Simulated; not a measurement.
**NH2 (SMILES [NH2]): UHSE06/3-21G**

Aim: the electronic atomisation energy of NH2 at UHSE06/3-21G, from 3 runs. 

The calculation is run with an electronic-structure code.

48 further runs of the same task are left out: 48 set aside as unsound or not needed.

### Step 1. The structure to begin with

The species is NH2 (3 atoms), meant as a doublet with charge 0. SMILES: `[NH2]`. Geometry: relaxed at GFN2-xTB.

Bond lengths: N1–H2 1.014 Å, N1–H3 1.014 Å. Angles: H2–N1–H3 110.0°.

### Step 2. The energy at UHSE06/3-21G

Contents of molecule.yaml:

```yaml
basis:
  gaussian: {orbitals: 3-21G.json}
crystal:
  periodic: [false, false, false]
  atoms:
    - {symbol: "N", position_ang: [0.307180, -0.182210, 0.151440]}
    - {symbol: H, position_ang: [0.155580, 0.820260, 0.174790]}
    - {symbol: H, position_ang: [-0.462760, -0.638040, -0.326220]}
magnetization: {spin_polarized: true, initial_magnetization: 1}
hamiltonian: {xc: {name: HSE06}}
accuracy: high
```

The basis set 3-21G is read from a file made from the Basis Set Exchange's data (not shown).

Command:

```
dft run molecule.yaml --threads 1 --pin off --max-ram 2610MiB --events-out events.jsonl --progress --plain --runs-dir runs
```

Output:

```text
Warning: RAYON_NUM_THREADS=1 ignored (pool sized by the plan → 1); use --threads N
Functional definition: HSE06
  name "HSE06"
  parameter a = 0.25
  parameter omega = 0.11/bohr
  exchange = pbe_x - a*pbe_x_sr(omega) + a*exact_x_sr(omega)
  correlation = pbe_c
248 factors; integrals over basis functions are off by at most 4.8e-9 eV
49 factors; integrals over basis functions are off by at most 3.9e-10 eV
mean field evaluation 1: about -1508.5751 eV, gradient 1.8e1 eV
mean field evaluation 2: about -1508.6413 eV, gradient 1.7e1 eV
mean field evaluation 4: about -1509.8000 eV, gradient 3.1e-1 eV
mean field evaluation 8: about -1509.7935 eV, gradient 1.9e-3 eV
mean field evaluation 16: about -1509.7935 eV, gradient 5.5e-8 eV
mean field -1509.79346027 eV, -55.4838862901 hartree, gradient 5.5e-8 eV, S^2 0.752097; 0 other end points of the search recorded, 0 dependent functions left out
reference -1509.79346135 eV, -55.4838863298 hartree; 5, 4 occupied and 8, 9 virtual orbitals, 248 factors
Total energy: -1509.79346135 eV, -55.4838863298 hartree
```

Wall time 0.87 s (1 thread of Arm Neoverse V1, shared host).

### Step 3. The H atom

Contents of molecule.yaml:

```yaml
crystal:
  periodic: [false, false, false]
  atoms:
    - {symbol: H, position_ang: [0.000000, 0.000000, 0.000000]}
basis:
  gaussian: {orbitals: 3-21G.json}
accuracy: high
hamiltonian: {xc: hse06}
magnetization: {spin_polarized: true, initial_magnetization: 1}
```

The basis set 3-21G is read from a file made from the Basis Set Exchange's data (not shown).

Command:

```
dft run molecule.yaml --threads 1 --pin off --max-ram 2610MiB --events-out events.jsonl --progress --plain --runs-dir runs
```

Output:

```text
Warning: RAYON_NUM_THREADS=1 ignored (pool sized by the plan → 1); use --threads N
[... 6 set-up lines as earlier in the session ...]
3 factors; integrals over basis functions are off by at most 1.3e-8 eV
3 factors; integrals over basis functions are off by at most 1.8e-10 eV
mean field evaluation 1: about -13.5007 eV, gradient 3.4e-1 eV
mean field evaluation 2: about -13.5017 eV, gradient 2.0e-2 eV
mean field evaluation 4: about -13.5010 eV, gradient 5.3e-6 eV
mean field evaluation 8: about -13.5010 eV, gradient 9.5e-8 eV
mean field -13.50102814 eV, -0.4961536327 hartree, gradient 9.5e-8 eV, S^2 0.750000; 0 other end points of the search recorded, 0 dependent functions left out
reference -13.50102909 eV, -0.4961536676 hartree; 1, 0 occupied and 1, 2 virtual orbitals, 3 factors
Total energy: -13.50102909 eV, -0.4961536676 hartree
```

It took 0.2 s on 1 thread of Arm Neoverse V1, shared host.

### Step 4. The N atom at the same level

Contents of input.yaml:

```yaml
crystal:
  periodic: [false, false, false]
  atoms:
    - {symbol: "N", position_ang: [0.000000, 0.000000, 0.000000]}
basis:
  gaussian: {orbitals: 3-21G.json}
magnetization: {spin_polarized: true, initial_magnetization: 3}
hamiltonian: {xc: {name: HSE06}}
accuracy: high
```

The basis set 3-21G is read from a file made from the Basis Set Exchange's data (not shown).

Run the same way, it converges to -54.23489 Eh (log not shown).

### Step 5. Results

At UHSE06/3-21G:

| quantity | value |
| --- | --- |
| molecule: total energy | -55.48389 Eh |
| molecule: ⟨S²⟩ | 0.752 |
| H atom: total energy | -0.49615 Eh |
| H atom: ⟨S²⟩ | 0.750 |
| N atom: total energy | -54.23489 Eh |
| N atom: ⟨S²⟩ | 3.751 |
| electronic atomisation energy | 6.985 eV |

What this shows: Taking the molecule apart into free atoms costs 6.98 eV (161 kcal/mol), before zero-point energy and without spin-orbit coupling. The basis has no polarisation functions, which makes bonds too weak.
